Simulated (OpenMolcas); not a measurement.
**Nd²⁺ among point charges: CASSCF levels and susceptibility**

How does a field of 12 point charges split the states of Nd²⁺, and what χT follows?

The numbers are computed with OpenMolcas 26.06 (state-averaged CASSCF, spin-orbit coupling by RASSI with atomic mean-field integrals), except any that are marked as measured or tabulated.

### Step 1. What is computed

- Species: Nd²⁺ (neodymium, Z = 60, 58 electrons)
- Basis: ANO-RCC-VDZP [7s6p4d2f1g], 68 functions
- Scalar Hamiltonian: DKH2, point nucleus
- Inactive shells: 1s 2s 2p 3s 3p 3d 4s 4p 4d 5s 5p
- Active space: 4 electrons in 7 orbitals (4f)
- Some configurations of this space: 4f⁴
- Orbitals: optimised for the highest spin of each parity, averaged over all roots

The outer shells:

4f4
```
4f [↑ ][↑ ][↑ ][↑ ][  ][  ][  ]
```

The ion sits among 12 point charges of -1 e arranged as a cuboctahedron (Oh), 2.75 Å from the ion.

The work runs as a chain of OpenMolcas steps in one folder; each step below is one input file. Labels, J, g values, rates, χT and fits are worked out afterwards by a script from the matrices that RASSI stores. The input lists half of the charges; inversion (Group=XYZ) makes the rest.

### Step 2. GATEWAY and SEWARD: basis and integrals

a.inp

```
&GATEWAY
Coord
1

Nd 0.0 0.0 0.0
Basis=ANO-RCC-VDZP
Group=XYZ
NoMove
AngMom=0.0 0.0 0.0
AMFI
XField
6 Angstrom 0
1.944544 1.944544 0.000000 -1.000000
1.944544 -1.944544 0.000000 -1.000000
0.000000 1.944544 1.944544 -1.000000
0.000000 1.944544 -1.944544 -1.000000
1.944544 0.000000 1.944544 -1.000000
1.944544 0.000000 -1.944544 -1.000000
&SEWARD
```

On the command line:

```console
$ OMP_NUM_THREADS=1 MOLCAS_MEM=2252 MOLCAS_PROJECT=a pymolcas a.inp > a.log
```

Standard output:

```text
Basis set label: ND.ANO-RCC...7S6P4D2F1G.

      Electronic valence basis set:
      ------------------
      Associated Effective Charge  60.000000 au
      Associated Actual Charge     60.000000 au
      Nuclear Model: Point charge

      Shell  nPrim  nBasis  Cartesian Spherical Contaminant
         s      25       7        X
         p      22       6        X
         d      15       4                 X
         f      11       2                 X
         g       4       1                 X
                  Relativistic Douglas-Kroll-Hess integrals:
                    - DKH order of Hamiltonian: 2
                    - DKH order of Properties : 0
                  Atomic mean-field integrals
```

### Step 3. CASSCF: quintets of even parity, 35 roots

a.inp

```
&RASSCF
FileOrb=start.orb
Symmetry=1
Spin=5
nActEl=4 0 0
Inactive=15 12
Ras2=0 7
CIRoot=35 35 1
SDav=35
CIMx=300
Iter=120 100
PrWF=0.3
OrbListing=Nothing
MaxOrb=0
>>> COPY $Project.JobIph JOB001
```

start.orb holds the contracted functions of the basis, ordered by shell, or the orbitals of the step before.

Standard output, cut to the lines that bear on the results:

```text
[...]
      Number of active orbitals                  7
[...]
      Spin quantum number                      2.0
[...]
      Active orbitals                            0   7
[...]
      Number of CSFs                            35
      Number of root(s) required                35
[...]
      Convergence after 14 iterations
[...]
      Natural orbitals and occupation numbers for root  1
      sym 2:   0.159194   1.000000   0.840806   0.840806   0.840806   0.159194   0.159194
      Natural orbitals and occupation numbers for root  2
      sym 2:   0.132635   0.876173   0.961283   0.451844   0.555840   0.405780   0.616445
      Natural orbitals and occupation numbers for root  3
      sym 2:   0.132636   0.961286   0.616398   0.451889   0.876168   0.405837   0.555787
::    RASSCF root number  1 Total energy:  -9620.08784055
::    RASSCF root number  2 Total energy:  -9620.08749192
::    RASSCF root number  3 Total energy:  -9620.08749192
[...]
::    RASSCF root number 27 Total energy:  -9619.99147362
::    RASSCF root number 28 Total energy:  -9619.99147362
::    RASSCF root number 29 Total energy:  -9619.99147362
::    RASSCF root number 30 Total energy:  -9619.99087526
```

### Step 4. CASSCF: triplets of even parity, 162 roots

a.inp

```
&RASSCF
FileOrb=start.orb
Symmetry=1
Spin=3
nActEl=4 0 0
Inactive=15 12
Ras2=0 7
CIRoot=162 162 1
SDav=210
CIMx=300
Iter=120 100
PrWF=0.3
OrbListing=Nothing
MaxOrb=0
CIOnly
>>> COPY $Project.JobIph JOB002
```

On the command line:

```console
$ OMP_NUM_THREADS=1 MOLCAS_MEM=2252 MOLCAS_PROJECT=a pymolcas a.inp > a.log
```

Standard output, cut to the lines that bear on the results:

```text
[...]
      Number of active orbitals                  7
[...]
      Spin quantum number                      1.0
[...]
      Active orbitals                            0   7
[...]
      Number of CSFs                           210
      Number of root(s) required               162
[...]
      Natural orbitals and occupation numbers for root  1
      sym 2:   0.544997   0.585118   0.592409   0.591953   0.592334   0.547980   0.545209
      Natural orbitals and occupation numbers for root  2
      sym 2:   0.529253   0.585113   0.596625   0.591700   0.590394   0.545844   0.561070
      Natural orbitals and occupation numbers for root  3
      sym 2:   0.529241   0.585113   0.590366   0.591733   0.596626   0.545862   0.561059
::    RASSCF root number  1 Total energy:  -9620.01531233
::    RASSCF root number  2 Total energy:  -9620.01531233
::    RASSCF root number  3 Total energy:  -9620.01531233
[...]
::    RASSCF root number 27 Total energy:  -9619.98771267
::    RASSCF root number 28 Total energy:  -9619.98771267
::    RASSCF root number 29 Total energy:  -9619.98757909
::    RASSCF root number 30 Total energy:  -9619.98757909
```

CIOnly: the orbitals of an earlier block are kept, and only the CI is solved.

### Step 5. CASSCF: singlets of even parity, 162 roots

a.inp

```
&RASSCF
FileOrb=start.orb
Symmetry=1
Spin=1
nActEl=4 0 0
Inactive=15 12
Ras2=0 7
CIRoot=162 162 1
SDav=196
CIMx=300
Iter=120 100
PrWF=0.3
OrbListing=Nothing
MaxOrb=0
CIOnly
>>> COPY $Project.JobIph JOB003
```

On the command line:

```console
$ OMP_NUM_THREADS=1 MOLCAS_MEM=2252 MOLCAS_PROJECT=a pymolcas a.inp > a.log
```

Standard output, cut to the lines that bear on the results:

```text
[...]
      Number of active orbitals                  7
[...]
      Spin quantum number                      0.0
[...]
      Active orbitals                            0   7
[...]
      Number of CSFs                           196
      Number of root(s) required               162
[...]
      Natural orbitals and occupation numbers for root  1
      sym 2:   0.335751   0.887388   0.737163   0.682644   0.737674   0.277159   0.342222
      Natural orbitals and occupation numbers for root  2
      sym 2:   0.231544   0.887403   0.727277   0.732105   0.690338   0.340962   0.390371
      Natural orbitals and occupation numbers for root  3
      sym 2:   0.230274   0.887403   0.690517   0.732219   0.726814   0.342709   0.390064
::    RASSCF root number  1 Total energy:  -9619.97173212
::    RASSCF root number  2 Total energy:  -9619.97173212
::    RASSCF root number  3 Total energy:  -9619.97173212
[...]
::    RASSCF root number 27 Total energy:  -9619.94791296
::    RASSCF root number 28 Total energy:  -9619.94791296
::    RASSCF root number 29 Total energy:  -9619.94739987
::    RASSCF root number 30 Total energy:  -9619.94739987
```

CIOnly: the orbitals of an earlier block are kept, and only the CI is solved.

### Step 6. State interaction with spin-orbit coupling

a.inp

```
&RASSI
NrOfJobIphs=3 33 106 31
1 2 3 4 5 6 7 8 9 10 11 12 13 14 15 16 17 18 19 20 21 22 23 24 25 26 27
28 29 30 31 32 33
1 2 3 4 5 6 7 8 9 10 11 12 13 14 15 16 17 18 19 20 21 22 23 24 25 26 27
28 29 30 31 32 33 34 35 36 37 38 39 40 41 42 43 44 45 46 47 48 49 50 51
52 53 54 55 56 57 58 59 60 61 62 63 64 65 66 67 68 69 70 71 72 73 74 75
76 77 78 79 80 81 82 83 84 85 86 87 88 89 90 91 92 93 94 95 96 97 98 99
100 101 102 103 104 105 106
1 2 3 4 5 6 7 8 9 10 11 12 13 14 15 16 17 18 19 20 21 22 23 24 25 26 27
28 29 30 31
IphNames
JOB001
JOB002
JOB003
EJob
SpinOrbit
DIPRint=1.0
SOCoupling=1000.0
Subsets=2
Property=9
'ANGMOM' 1 'ANGMOM' 2 'ANGMOM' 3 'MLTPL  1' 1 'MLTPL  1' 2 'MLTPL  1' 3
'AMFI' 1 'AMFI' 2 'AMFI' 3
SOProperty=3
'ANGMOM' 1 'ANGMOM' 2 'ANGMOM' 3
```

Standard output, cut to the lines that bear on the results:

```text
SPIN-FREE ENERGIES:
  (Shifted by EMIN (a.u.) =      -9620.0878405474)
 SF State       Relative EMIN(au)   Rel lowest level(eV)    D:o, cm**(-1)      L_eff
     1             0.0000000000        0.0000000000              0.0000         6.0
     2             0.0003486230        0.0094865146             76.5139         6.0
     3             0.0003486230        0.0094865146             76.5139         6.0
     4             0.0003486230        0.0094865146             76.5139         6.0
     5             0.0007078277        0.0192609717            155.3502         6.0
     6             0.0007078277        0.0192609717            155.3502         6.0
     7             0.0009451521        0.0257188989            207.4369         6.0
     8             0.0009451521        0.0257188989            207.4369         6.0
     9             0.0009451521        0.0257188989            207.4369         6.0
    10             0.0009766070        0.0265748296            214.3405         6.0
[...]
Eigenvalues of complex Hamiltonian:
   -----------------------------------
  (Shifted by EMIN (a.u.) =      -9620.0878405474)
 SO State       Relative EMIN(au)   Rel lowest level(eV)    D:o, cm**(-1)     J-value
     1            -0.0144033119        0.0000000000              0.0000         3.5
     2            -0.0144033118        0.0000000010              0.0000         2.8
     3            -0.0142906579        0.0030654715             24.7247         1.6
     4            -0.0142906579        0.0030654707             24.7247         3.8
     5            -0.0142906579        0.0030654707             24.7247         3.8
     6            -0.0140991706        0.0082761065             66.7513         3.2
     7            -0.0139096422        0.0134334365            108.3480         3.5
     8            -0.0139096422        0.0134334372            108.3480         3.0
     9            -0.0139096422        0.0134334372            108.3480         3.0
    10            -0.0089087194        0.1495154772           1205.9237         4.6
    11            -0.0089087194        0.1495154773           1205.9237         3.7
[...]
```

These steps took 67 s in all on 1 thread of Arm Neoverse V1, shared host.

States without spin-orbit coupling:

| state | degeneracy | E (cm-1) | free-ion L (%) |
| --- | --- | --- | --- |
| 5A2 | 1 | 0 | I (100) |
| 5T2 | 3 | 77 | I (100) |
| 5E | 2 | 155 | I (100) |
| 5T1 | 3 | 207 | I (100) |
| 5A1 | 1 | 214 | I (100) |
| 5T2 | 3 | 276 | I (100) |
| 5T1 | 3 | 13424 | F (100) |
| 5A1 | 1 | 13486 | S (100) |
| 5T2 | 3 | 13534 | F (100) |
| 5A2 | 1 | 13545 | F (100) |
| 3T1 | 3 | 15918 | K (100) |
| 3A2 | 1 | 15925 | K (100) |
| 3T2 | 3 | 15926 | K (100) |
| 3E | 2 | 15928 | K (100) |
| 3T1 | 3 | 15948 | K (100) |
| 3T2 | 3 | 15956 | K (100) |
| 3T2 | 3 | 20275 | H (100) |
| 3T1 | 3 | 20280 | H (100) |
| 3E | 2 | 20406 | H (100) |
| 3T1 | 3 | 20423 | H (100) |
| 5T2 | 3 | 21014 | G (100) |
| 5E | 2 | 21058 | G (100) |
| 5T1 | 3 | 21150 | G (100) |
| 5A1 | 1 | 21281 | G (100) |

With spin-orbit coupling:

| E (cm-1) | Degeneracy | Label | 2S+1 | J | abs mJ (%) |
| --- | --- | --- | --- | --- | --- |
| 0.0 | 2 | E | 5 | 4.00 | 2 (50) |
| 24.7 | 3 | T1 | 5 | 4.00 | 1 (58) |
| 66.8 | 1 | A1 | 5 | 4.00 | 0 (58) |
| 108.3 | 3 | T2 | 5 | 4.00 | 3 (58) |
| 1206 | 3 | T1 | 5 | 5.00 | 5 (33) |
| 1240 | 3 | T2 | 5 | 5.00 | 2 (33) |
| 1247 | 2 | E | 5 | 5.00 | 2 (50) |
| 1260 | 3 | T1 | 5 | 5.00 | 3 (60) |
| 2540 | 2 | E | 5 | 6.00 | 0 (44) |
| 2541 | 3 | T2 | 5 | 6.00 | 1 (49) |
| 2574 | 1 | A2 | 5 | 6.00 | 2 (69) |
| 2578 | 3 | T2 | 5 | 6.00 | 3 (34) |
| 2583 | 3 | T1 | 5 | 6.00 | 4 (33) |
| 2589 | 1 | A1 | 5 | 6.00 | 4 (87) |
| 3974 | 3 | T1 | 5 | 7.00 | 7 (34) |
| 3974 | 3 | T2 | 5 | 7.00 | 2 (33) |
| 4017 | 1 | A2 | 5 | 7.00 | 2 (54) |
| 4018 | 3 | T2 | 5 | 7.00 | 3 (44) |
| 4019 | 2 | E | 5 | 7.00 | 4 (50) |
| 4027 | 3 | T1 | 5 | 7.00 | 5 (55) |
| 5438 | 2 | E | 5 | 8.00 | 2 (48) |
| 5446 | 3 | T1 | 5 | 8.00 | 3 (34) |
| 5485 | 1 | A1 | 5 | 8.00 | 0 (52) |
| 5541 | 3 | T1 | 5 | 8.00 | 4 (28) |

The table of states holds 24 of 71 computed; the rest, higher up, is left out.

Powder χT (cm³ K/mol): 0.07 at 2 K, 0.18 at 5 K, 0.34 at 10 K, 0.55 at 20 K, 0.77 at 50 K, 0.89 at 100 K, 0.94 at 150 K, 0.97 at 200 K, 1.00 at 250 K, 1.03 at 300 K.

Stevens parameters of the J = 4 multiplet, 108 cm⁻¹ wide (cm⁻¹): B40 = -2.690e-02, B44 = -1.347e-01, B60 = -5.781e-04, B64 = 1.215e-02.

Orbitals of the lowest block (energies include the constant potential of the surroundings):

| shell | space | energy (hartree) | mean occupation | ⟨r²⟩ (bohr²) |
| --- | --- | --- | --- | --- |
| 1s | inactive | -1605.4143 | 2.000 | 0.000726 |
| 2s | inactive | -262.3526 | 2.000 | 0.0119 |
| 2p | inactive | -234.5198 | 6.000 | 0.00957 |
| 3s | inactive | -57.2108 | 2.000 | 0.0804 |
| 3p | inactive | -48.1877 | 6.000 | 0.0804 |
| 3d | inactive | -35.4755 | 10.000 | 0.0684 |
| 4s | inactive | -10.6481 | 2.000 | 0.416 |
| 4p | inactive | -7.5839 | 6.000 | 0.469 |
| 4d | inactive | -3.0695 | 10.000 | 0.584 |
| 4f | RAS2 |  | 4.000 | 1.34 |
| 5s | inactive | 0.0014 | 2.000 | 2.53 |
| 5p | inactive | 0.8318 | 6.000 | 3.41 |

### Step 7. Summary of results

| quantity | value |
| --- | --- |
| method | CASSCF |
| spin-free ground state | 5A2, 1-fold in its orbital part |
| first state of the same spin within the active space | 5T2 at 76.5 cm⁻¹ |
| lowest level | 2-fold E, g = 0.00, 0.00, 0.00 |
| next level | 24.7 cm⁻¹ |
| χT at 300 K | 1.03 cm³ K/mol |
| effective moment at 300 K | 2.87 μB |

What this shows: The spin-free ground state (5A2) comes to 100 % from free-ion I terms and keeps the highest spin of the shell. The triplets, singlets rest on orbitals optimised for another spin in at least one step, which raises them against the optimised states. Not all states of the active space went into the spin-orbit step. High states of lower spin are left out of the spin-orbit mixing, and CASSCF puts spin-flip levels too high. Point charges carry no covalency, so the field is a model and not that of real ligands.
